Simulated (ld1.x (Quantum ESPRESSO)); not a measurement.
# Pseudopotential generation for C: TM, PBE

Aim: build the potential from the settings below, then test how well it stands in for the atom: other configurations, scattering, ghost states and the plane-wave cutoff that it needs.

The numbers are computed with ld1.x (Quantum ESPRESSO) 7.5 (PBE, scalar-relativistic, spin-unpolarised reference atom).

**1. The atom and the settings**

Typed settings, in words:

| Item | Value |
| --- | --- |
| element | carbon (C, Z = 6) |
| type | norm-conserving Troullier–Martins (Kleinman–Bylander form) |
| frozen core | [He] |
| valence charge | 4 |
| reference configuration | 2s2 2p0 (charge +2) |
| partial waves | 2s (bound): rc 0.90 bohr; 3d channel at 0.15 Ry: rc 1.90 bohr; 2p (bound, empty): rc 2.40 bohr |
| local potential | the p channel |
| core correction | a·sin(br)/r model core inside 0.90 bohr |

**2. Generating the potential**

C.in

```
 &input
   title='C', zed=6., rel=1, dft='PBE', iswitch=3,
   config='[He] 2s2 2p0 3d-2',
   nld=3, rlderiv=2.60, eminld=-5.0, emaxld=5.0, deld=0.02
 /
 &inputp
   pseudotype=2, tm=.true., lloc=1,
   nlcc=.true., rcore=0.90,
   file_pseudopw='C.UPF', file_wfcaegen='ae.wfc', file_wfcncgen='nc.wfc', file_beta='beta', file_chi='chi'
 /
3
2S  1  0   2.00   0.00  0.90  0.90  0.0
3D  3  2  -2.00   0.15  1.90  1.90  0.0
2P  2  1   0.00   0.00  2.40  2.40  0.0
 &test
   configts(1)='2s2 2p0'
 /
```

The run is started by

```sh
ld1.x < C.in > C.out
```

What the program wrote to C.out (without the banner and most projector matrices):

```text
     Program LD1 v.7.5
     --------------------------- All-electron run ----------------------------

     C
     scalar relativistic calculation

     atomic number is  6.00
     dft =PBE   lsd =0 sic =0 latt =0  beta=0.20 tr2=1.0E-14
     Exchange-correlation= PBE
                           (   1   4   3   4   0   0   0)
     mesh =1073 r(mesh) = 100.30751 a.u. xmin = -7.00 dx = 0.01250
     1 Ry =  13.60569312 eV, c = 137.03599908

     n l     nl                  e(Ry)          e(Ha)          e(eV)
     1 0     1S 1( 2.00)       -22.6775       -11.3387      -308.5430
     2 0     2S 1( 2.00)        -2.9678        -1.4839       -40.3789
     2 1     2P 1( 0.00)        -2.3347        -1.1674       -31.7655

     final scf error:  7.9E-15 reached in  16 iterations

     Etot =     -72.956190 Ry,     -36.478095 Ha,    -992.619534 eV

     Ekin =      72.848103 Ry,      36.424051 Ha,     991.148932 eV
     Encl =    -161.162630 Ry,     -80.581315 Ha,   -2192.729286 eV
     Eh   =      24.085088 Ry,      12.042544 Ha,     327.694319 eV
     Exc  =      -8.726751 Ry,      -4.363376 Ha,    -118.733498 eV

     normalization and overlap integrals

     s(1S/1S) =  1.000000  <r> =   0.2701  <r2> =    0.0988  r(max) =   0.1730
     s(2S/2S) =  1.000000  <r> =   1.3614  <r2> =    2.1844  r(max) =   1.1283
     s(2P/2P) =  1.000000  <r> =   1.3202  <r2> =    2.1393  r(max) =   1.0210

     ------------------------ End of All-electron run ------------------------

     --------------------- Generating NC pseudopotential ---------------------

      Generating local pot.: lloc=1, matching radius rcloc =   2.4000

      Computing core charge for nlcc:

       r > 0.90 : true rho core
       r < 0.90 : rho core = a sin(br)/r    a=   0.20  b=   3.11

      Integrated core pseudo-charge :   0.07

      Wfc   2S  rcut= 0.890  Using Troullier-Martins method

      Wfc   3D  rcut= 1.884  Using Troullier-Martins method

     ------------------- End of pseudopotential generation -------------------

     [... the all-electron block is printed once more ...]


     Computing logarithmic derivative in   2.59091
     Computing logarithmic derivative in   2.59091
     Computing the partial wave expansion
     R is outside the sphere for l=    0 j= 0.00
       no projector for channel:   1
     R is outside the sphere for l=    2 j= 0.00

     ---------------------- Testing the pseudopotential ----------------------

     C
     scalar relativistic calculation

     atomic number is  6.00   valence charge is  4.00
     dft =PBE   lsd =0 sic =0 latt =0  beta=0.20 tr2=1.0E-14
     mesh =1073 r(mesh) = 100.30751 xmin = -7.00 dx = 0.01250

     n l     nl             e AE (Ry)        e PS (Ry)    De AE-PS (Ry)
     1 0     2S   1( 2.00)       -2.96779       -2.96780        0.00001
     2 1     2P   1( 0.00)       -2.33472       -2.33472        0.00000

     eps = 2.6E-17  iter =  4

     Etot =     -72.956190 Ry,     -36.478095 Ha,    -992.619534 eV
     Etotps =    -8.238224 Ry,      -4.119112 Ha,    -112.086744 eV

     Ekin =       2.327778 Ry,       1.163889 Ha,      31.671031 eV
     Encl =     -14.312655 Ry,      -7.156327 Ha,    -194.733591 eV
     Ehrt =       2.644163 Ry,       1.322082 Ha,      35.975676 eV
     Ecxc =      -1.475731 Ry,      -0.737866 Ha,     -20.078348 eV
     (Ecc =      -0.038940 Ry,      -0.019470 Ha,      -0.529804 eV)
     Epseu=       2.578221 Ry,       1.289111 Ha,      35.078488 eV

     ---------------------- End of pseudopotential test ----------------------
```

Run time: 1.8 s. Hardware: 1 thread of Intel Xeon 6975P-C, shared host. (Generation and the later configuration tests together.)

Partial waves on a coarse radial grid (AE all-electron, PS pseudo):

```csv
r (bohr),2s AE,2s PS
0.120,-0.4009,0.0852
0.240,-0.2950,0.1753
0.360,-0.0312,0.2757
0.480,0.2477,0.3925
0.600,0.4859,0.5287
0.720,0.6677,0.6727
0.840,0.7933,0.7933
0.960,0.8672,0.8672
1.080,0.8979,0.8979
1.200,0.8946,0.8946
1.320,0.8661,0.8661
1.440,0.8204,0.8204
1.560,0.7637,0.7637
1.680,0.7011,0.7011
1.800,0.6365,0.6365
1.920,0.5725,0.5725
2.040,0.5109,0.5109
2.160,0.4530,0.4530
2.280,0.3994,0.3994
2.400,0.3504,0.3504
2.520,0.3060,0.3060
2.640,0.2662,0.2662
2.760,0.2307,0.2307
2.880,0.1992,0.1992
3.000,0.1716,0.1716
3.120,0.1473,0.1473
```

**3. Configuration tests**

C.test.in

```
 &input
   title='C', zed=6., rel=1, dft='PBE', iswitch=2,
   config='[He] 2s2 2p0 3d-2'
 /
 &test
   file_pseudo='C.UPF', nconf=8,
   configts(1)='2s2 2p0',
   configts(2)='2s2 2p2',
   configts(3)='2s2 2p1',
   configts(4)='2s1 2p0',
   configts(5)='2s2 2p1.5',
   configts(6)='2s1 2p3',
   configts(7)='2s1 2p2',
   configts(8)='2s0 2p4'
 /
```

The run is started by

```sh
ld1.x < C.test.in > C.test.out
```

C.test.out, the pseudopotential blocks:

```text
     ---------------------- Testing the pseudopotential ----------------------

     C
     scalar relativistic calculation

     atomic number is  6.00   valence charge is  4.00
     dft =PBE   lsd =0 sic =0 latt =0  beta=0.20 tr2=1.0E-14
     mesh =1073 r(mesh) = 100.30751 xmin = -7.00 dx = 0.01250

     n l     nl             e AE (Ry)        e PS (Ry)    De AE-PS (Ry)
     1 0     2S   1( 2.00)       -2.96779       -2.96780        0.00001
     2 1     2P   1( 0.00)       -2.33472       -2.33472        0.00000

     eps = 7.8E-18  iter =  4

     Etot =     -72.956190 Ry,     -36.478095 Ha,    -992.619534 eV
     Etotps =    -8.238224 Ry,      -4.119112 Ha,    -112.086744 eV

     Ekin =       2.327778 Ry,       1.163889 Ha,      31.671032 eV
     Encl =     -14.312655 Ry,      -7.156327 Ha,    -194.733591 eV
     Ehrt =       2.644163 Ry,       1.322082 Ha,      35.975676 eV
     Ecxc =      -1.475731 Ry,      -0.737866 Ha,     -20.078348 eV
     (Ecc =      -0.038940 Ry,      -0.019470 Ha,      -0.529804 eV)
     Epseu=       2.578221 Ry,       1.289111 Ha,      35.078488 eV

     ---------------------- End of pseudopotential test ----------------------

     ---------------------- Testing the pseudopotential ----------------------

     C
     scalar relativistic calculation

     atomic number is  6.00   valence charge is  4.00
     dft =PBE   lsd =0 sic =0 latt =0  beta=0.20 tr2=1.0E-14
     mesh =1073 r(mesh) = 100.30751 xmin = -7.00 dx = 0.01250

     n l     nl             e AE (Ry)        e PS (Ry)    De AE-PS (Ry)
     1 0     2S   1( 2.00)       -1.01067       -0.99510       -0.01557  !
     2 1     2P   1( 2.00)       -0.38849       -0.39027        0.00179

     eps = 6.5E-15  iter = 20

     Etot =     -75.529949 Ry,     -37.764975 Ha,   -1027.637311 eV
     Etotps =   -10.838686 Ry,      -5.419343 Ha,    -147.467829 eV
     dEtot_ae =      -2.573759 Ry
     dEtot_ps =      -2.600462 Ry,   Delta E=       0.026703 Ry

     Ekin =       6.202356 Ry,       3.101178 Ha,      84.387352 eV
     Encl =     -24.834546 Ry,     -12.417273 Ha,    -337.891205 eV
     Ehrt =       8.840044 Ry,       4.420022 Ha,     120.274922 eV
     Ecxc =      -2.956749 Ry,      -1.478375 Ha,     -40.228626 eV
     (Ecc =      -0.038940 Ry,      -0.019470 Ha,      -0.529804 eV)
     Epseu=       1.910210 Ry,       0.955105 Ha,      25.989728 eV

     ---------------------- End of pseudopotential test ----------------------

     ---------------------- Testing the pseudopotential ----------------------

     C
     scalar relativistic calculation

     atomic number is  6.00   valence charge is  4.00
     dft =PBE   lsd =0 sic =0 latt =0  beta=0.20 tr2=1.0E-14
     mesh =1073 r(mesh) = 100.30751 xmin = -7.00 dx = 0.01250

     n l     nl             e AE (Ry)        e PS (Ry)    De AE-PS (Ry)
     1 0     2S   1( 2.00)       -1.89321       -1.89665        0.00344
     2 1     2P   1( 1.00)       -1.24984       -1.26942        0.01958  !

     eps = 4.2E-15  iter = 10

     Etot =     -74.731642 Ry,     -37.365821 Ha,   -1016.775790 eV
     Etotps =   -10.028628 Ry,      -5.014314 Ha,    -136.446429 eV
     dEtot_ae =      -1.775452 Ry
     dEtot_ps =      -1.790404 Ry,   Delta E=       0.014952 Ry

     Ekin =       4.756221 Ry,       2.378111 Ha,      64.711684 eV
     Encl =     -20.247924 Ry,     -10.123962 Ha,    -275.487046 eV
     Ehrt =       5.539388 Ry,       2.769694 Ha,      75.367212 eV
     Ecxc =      -2.281704 Ry,      -1.140852 Ha,     -31.044161 eV
     (Ecc =      -0.038940 Ry,      -0.019470 Ha,      -0.529804 eV)
     Epseu=       2.205392 Ry,       1.102696 Ha,      30.005882 eV

     ---------------------- End of pseudopotential test ----------------------

     ---------------------- Testing the pseudopotential ----------------------

     C
     scalar relativistic calculation

     atomic number is  6.00   valence charge is  4.00
     dft =PBE   lsd =0 sic =0 latt =0  beta=0.20 tr2=1.0E-14
     mesh =1073 r(mesh) = 100.30751 xmin = -7.00 dx = 0.01250

     n l     nl             e AE (Ry)        e PS (Ry)    De AE-PS (Ry)
     1 0     2S   1( 1.00)       -4.12371       -4.11739       -0.00631  !
     2 1     2P   1( 0.00)       -3.53554       -3.48873       -0.04680  !

     eps = 3.7E-16  iter =  9

     Etot =     -69.413985 Ry,     -34.706993 Ha,    -944.425382 eV
     Etotps =    -4.698037 Ry,      -2.349019 Ha,     -63.920052 eV
     dEtot_ae =       3.542205 Ry
     dEtot_ps =       3.540187 Ry,   Delta E=       0.002018 Ry

     Ekin =       1.293038 Ry,       0.646519 Ha,      17.592681 eV
     Encl =      -7.512547 Ry,      -3.756274 Ha,    -102.213410 eV
     Ehrt =       0.697725 Ry,       0.348863 Ha,       9.493033 eV
     Ecxc =      -0.673338 Ry,      -0.336669 Ha,      -9.161227 eV
     (Ecc =      -0.038940 Ry,      -0.019470 Ha,      -0.529804 eV)
     Epseu=       1.497084 Ry,       0.748542 Ha,      20.368871 eV

     ---------------------- End of pseudopotential test ----------------------

     ---------------------- Testing the pseudopotential ----------------------

     C
     scalar relativistic calculation

     atomic number is  6.00   valence charge is  4.00
     dft =PBE   lsd =0 sic =0 latt =0  beta=0.20 tr2=1.0E-14
     mesh =1073 r(mesh) = 100.30751 xmin = -7.00 dx = 0.01250

     n l     nl             e AE (Ry)        e PS (Ry)    De AE-PS (Ry)
     1 0     2S   1( 2.00)       -1.42412       -1.41860       -0.00552  !
     2 1     2P   1( 1.50)       -0.78795       -0.80020        0.01225  !

     eps = 1.1E-15  iter = 16

     Etot =     -75.238653 Ry,     -37.619327 Ha,   -1023.674028 eV
     Etotps =   -10.543874 Ry,      -5.271937 Ha,    -143.456715 eV
     dEtot_ae =      -2.282463 Ry
     dEtot_ps =      -2.305650 Ry,   Delta E=       0.023187 Ry

     Ekin =       5.610888 Ry,       2.805444 Ha,      76.340022 eV
     Encl =     -22.740855 Ry,     -11.370428 Ha,    -309.405101 eV
     Ehrt =       7.186029 Ry,       3.593014 Ha,      97.770904 eV
     Ecxc =      -2.644298 Ry,      -1.322149 Ha,     -35.977513 eV
     (Ecc =      -0.038940 Ry,      -0.019470 Ha,      -0.529804 eV)
     Epseu=       2.044363 Ry,       1.022181 Ha,      27.814974 eV

     ---------------------- End of pseudopotential test ----------------------

     ---------------------- Testing the pseudopotential ----------------------

     C
     scalar relativistic calculation

     atomic number is  6.00   valence charge is  4.00
     dft =PBE   lsd =0 sic =0 latt =0  beta=0.20 tr2=1.0E-14
     mesh =1073 r(mesh) = 100.30751 xmin = -7.00 dx = 0.01250

     n l     nl             e AE (Ry)        e PS (Ry)    De AE-PS (Ry)
     1 0     2S   1( 1.00)       -1.04376       -1.02605       -0.01771  !
     2 1     2P   1( 3.00)       -0.41985       -0.41995        0.00010

     eps = 6.3E-15  iter = 25

     Etot =     -74.906837 Ry,     -37.453419 Ha,   -1019.159439 eV
     Etotps =   -10.233160 Ry,      -5.116580 Ha,    -139.229231 eV
     dEtot_ae =      -1.950647 Ry
     dEtot_ps =      -1.994936 Ry,   Delta E=       0.044289 Ry

     Ekin =       7.645488 Ry,       3.822744 Ha,     104.022161 eV
     Encl =     -24.634459 Ry,     -12.317229 Ha,    -335.168884 eV
     Ehrt =       8.707847 Ry,       4.353924 Ha,     118.476300 eV
     Ecxc =      -2.917387 Ry,      -1.458694 Ha,     -39.693075 eV
     (Ecc =      -0.038940 Ry,      -0.019470 Ha,      -0.529804 eV)
     Epseu=       0.965351 Ry,       0.482675 Ha,      13.134268 eV

     ---------------------- End of pseudopotential test ----------------------

     ---------------------- Testing the pseudopotential ----------------------

     C
     scalar relativistic calculation

     atomic number is  6.00   valence charge is  4.00
     dft =PBE   lsd =0 sic =0 latt =0  beta=0.20 tr2=1.0E-14
     mesh =1073 r(mesh) = 100.30751 xmin = -7.00 dx = 0.01250

     n l     nl             e AE (Ry)        e PS (Ry)    De AE-PS (Ry)
     1 0     2S   1( 1.00)       -1.90007       -1.90859        0.00852  !
     2 1     2P   1( 2.00)       -1.25670       -1.28218        0.02548  !

     eps = 5.8E-15  iter = 22

     Etot =     -74.088243 Ry,     -37.044121 Ha,   -1008.021894 eV
     Etotps =    -9.401767 Ry,      -4.700884 Ha,    -127.917561 eV
     dEtot_ae =      -1.132053 Ry
     dEtot_ps =      -1.163544 Ry,   Delta E=       0.031491 Ry

     Ekin =       6.460656 Ry,       3.230328 Ha,      87.901707 eV
     Encl =     -20.197646 Ry,     -10.098823 Ha,    -274.802977 eV
     Ehrt =       5.497664 Ry,       2.748832 Ha,      74.799533 eV
     Ecxc =      -2.267447 Ry,      -1.133724 Ha,     -30.850191 eV
     (Ecc =      -0.038940 Ry,      -0.019470 Ha,      -0.529804 eV)
     Epseu=       1.105006 Ry,       0.552503 Ha,      15.034366 eV

     ---------------------- End of pseudopotential test ----------------------

     ---------------------- Testing the pseudopotential ----------------------

     C
     scalar relativistic calculation

     atomic number is  6.00   valence charge is  4.00
     dft =PBE   lsd =0 sic =0 latt =0  beta=0.20 tr2=1.0E-14
     mesh =1073 r(mesh) = 100.30751 xmin = -7.00 dx = 0.01250

     n l     nl             e AE (Ry)        e PS (Ry)    De AE-PS (Ry)
     1 0     2S   1( 0.00)       -1.07284       -1.05316       -0.01968  !
     2 1     2P   1( 4.00)       -0.44775       -0.44624       -0.00151

     eps = 4.5E-15  iter = 23

     Etot =     -74.282291 Ry,     -37.141146 Ha,   -1010.662061 eV
     Etotps =    -9.626628 Ry,      -4.813314 Ha,    -130.976952 eV
     dEtot_ae =      -1.326101 Ry
     dEtot_ps =      -1.388405 Ry,   Delta E=       0.062303 Ry

     Ekin =       9.127371 Ry,       4.563685 Ha,     124.184203 eV
     Encl =     -24.462495 Ry,     -12.231247 Ha,    -332.829198 eV
     Ehrt =       8.592655 Ry,       4.296327 Ha,     116.909022 eV
     Ecxc =      -2.884159 Ry,      -1.442079 Ha,     -39.240978 eV
     (Ecc =      -0.038940 Ry,      -0.019470 Ha,      -0.529804 eV)

     ---------------------- End of pseudopotential test ----------------------
```

Excitation and ionisation energies from 2s2 2p0, with the error of the potential.

| valence configuration | charge | ΔE all-electron (eV) | error AE − PS (meV) |
| --- | --- | --- | --- |
| 2s2 2p2 | 0 | -35.018 | +363 |
| 2s2 2p1 | +1 | -24.156 | +203 |
| 2s1 2p0 | +3 | 48.194 | +27 |
| 2s2 2p1.5 | +0.5 | -31.054 | +315 |
| 2s1 2p3 | 0 | -26.540 | +603 |
| 2s1 2p2 | +1 | -15.402 | +428 |
| 2s0 2p4 | 0 | -18.043 | +848 |

**4. Logarithmic derivatives**

Taken from the files of the generation run. The phase is arctan(r·u′/u) with u = r·R, unwrapped, with energies in Ry. A pole is an energy at which the radial function vanishes at the test radius. The pseudo phase is shifted by a multiple of π to meet the all-electron one at the reference energy. Levels narrower than the energy grid can be missing from the poles. The last column is the largest difference on the grid between −1 and +1 Ry.

| channel | radius (bohr) | reference (Ry) | poles AE | poles PS | window around the reference with phases within 0.05 rad (Ry) | largest difference near zero (rad) |
| --- | --- | --- | --- | --- | --- | --- |
| s | 2.59 | -2.97 | -2.75, 3.04 | -2.75, 2.95 | below -1.0 | 0.439 |
| p | 2.59 | -2.33 | -2.12, 2.74 | -2.12, 3.75 | below -1.0 | 0.821 |
| d | 2.59 | 0.15 | 1.28 | 1.71 | -0.2 to 1.4 | 0.171 |

Phases (rad) along the scan:

| E (Ry) | p AE | p PS | d AE | d PS |
| --- | --- | --- | --- | --- |
| -5.00 | 1.357 | 1.359 | 1.380 | 1.472 |
| -4.48 | 1.336 | 1.339 | 1.367 | 1.434 |
| -3.96 | 1.305 | 1.309 | 1.350 | 1.408 |
| -3.44 | 1.252 | 1.258 | 1.329 | 1.384 |
| -2.92 | 1.112 | 1.124 | 1.300 | 1.357 |
| -2.40 | -0.873 | -0.870 | 1.259 | 1.320 |
| -1.88 | -1.708 | -1.697 | 1.194 | 1.265 |
| -1.36 | -1.855 | -1.828 | 1.071 | 1.162 |
| -0.84 | -2.011 | -1.944 | 0.754 | 0.894 |
| -0.32 | -2.340 | -2.132 | -0.303 | -0.195 |
| 0.20 | -3.301 | -2.579 | -1.180 | -1.179 |
| 0.72 | -4.177 | -3.572 | -1.442 | -1.422 |
| 1.24 | -4.464 | -4.208 | -1.564 | -1.520 |
| 1.76 | -4.590 | -4.445 | -1.648 | -1.575 |
| 2.28 | -4.664 | -4.560 | -1.728 | -1.613 |
| 2.80 | -4.718 | -4.630 | -1.835 | -1.643 |
| 3.32 | -4.763 | -4.679 | -2.040 | -1.669 |
| 3.84 | -4.809 | -4.719 | -2.692 | -1.694 |
| 4.36 | -4.863 | -4.755 | -3.943 | -1.720 |
| 4.88 | -4.941 | -4.791 | -4.366 | -1.748 |

**5. Plane-wave convergence, by spherical Bessel functions**

A separate test, outside the generator: the pseudo-atom's Hamiltonian at the reference potential is diagonalised in spherical Bessel functions j_l(qr) that vanish at 20 bohr, with q² up to the cutoff.

All-electron valence levels (Ry): 2s -2.9678, 2p -2.3347. The lowest levels of each channel (Ry) by cutoff; the last column sums, over occupied levels, occupation times the distance from the level at 400 Ry. A positive value at high cutoff is not a bound level.

| cutoff (Ry) | s #1 | d #1 | p #1 | f #1 | Σ f·Δε (mRy) |
| --- | --- | --- | --- | --- | --- |
| 8 | -2.8624 | -0.6663 | -1.8989 | -0.2615 | 210.8 |
| 12 | -2.8744 | -0.6919 | -2.1624 | -0.2615 | 186.8 |
| 21 | -2.9287 | -4.7258 | -2.3248 | -0.2616 | 78.1 |
| 30 | -2.9538 | -5.4930 | -2.3345 | -0.2616 | 28.0 |
| 40 | -2.9621 | -5.6005 | -2.3345 | -0.2616 | 11.4 |
| 55 | -2.9626 | -5.6504 | -2.3347 | -0.2616 | 10.4 |
| 60 | -2.9629 | -5.6532 | -2.3347 | -0.2616 | 9.7 |
| 70 | -2.9642 | -5.6584 | -2.3347 | -0.2616 | 7.3 |
| 90 | -2.9665 | -5.6594 | -2.3347 | -0.2616 | 2.7 |
| 120 | -2.9674 | -5.6599 | -2.3347 | -0.2616 | 0.8 |
| 160 | -2.9675 | -5.6600 | -2.3347 | -0.2616 | 0.6 |
| 400 | -2.9678 | -5.6600 | -2.3347 | -0.2616 | 0.0 |

The sum stays within 10 mRy from 60 Ry and within 1 mRy from 120 Ry. The sum leaves out empty levels, which can need more. Ghost test: ghost state, bound below the all-electron valence or empty levels of the same l: d at -77.0 eV.

**6. What came out**

| quantity | value |
| --- | --- |
| cutoffs for 10 and 1 mRy, occupied levels | 60 Ry and 120 Ry |
| bound ghosts | d at -77.01 eV |
| largest test error (AE − PS) | +848 meV, for 2s0 2p4 |
| largest phase difference near zero energy, channels read | 0.821 rad |

A bound ghost (d) makes it unfit for use: electrons can fall into a state that the atom doesn't have. By total energies transferability is poor: the largest error is 848 meV on 18.0 eV, for 2s0 2p4. It counts as of middling hardness, with 60 Ry needed at the looser tolerance. Near zero energy the largest phase difference among the channels read is 0.82 rad, in the p channel.
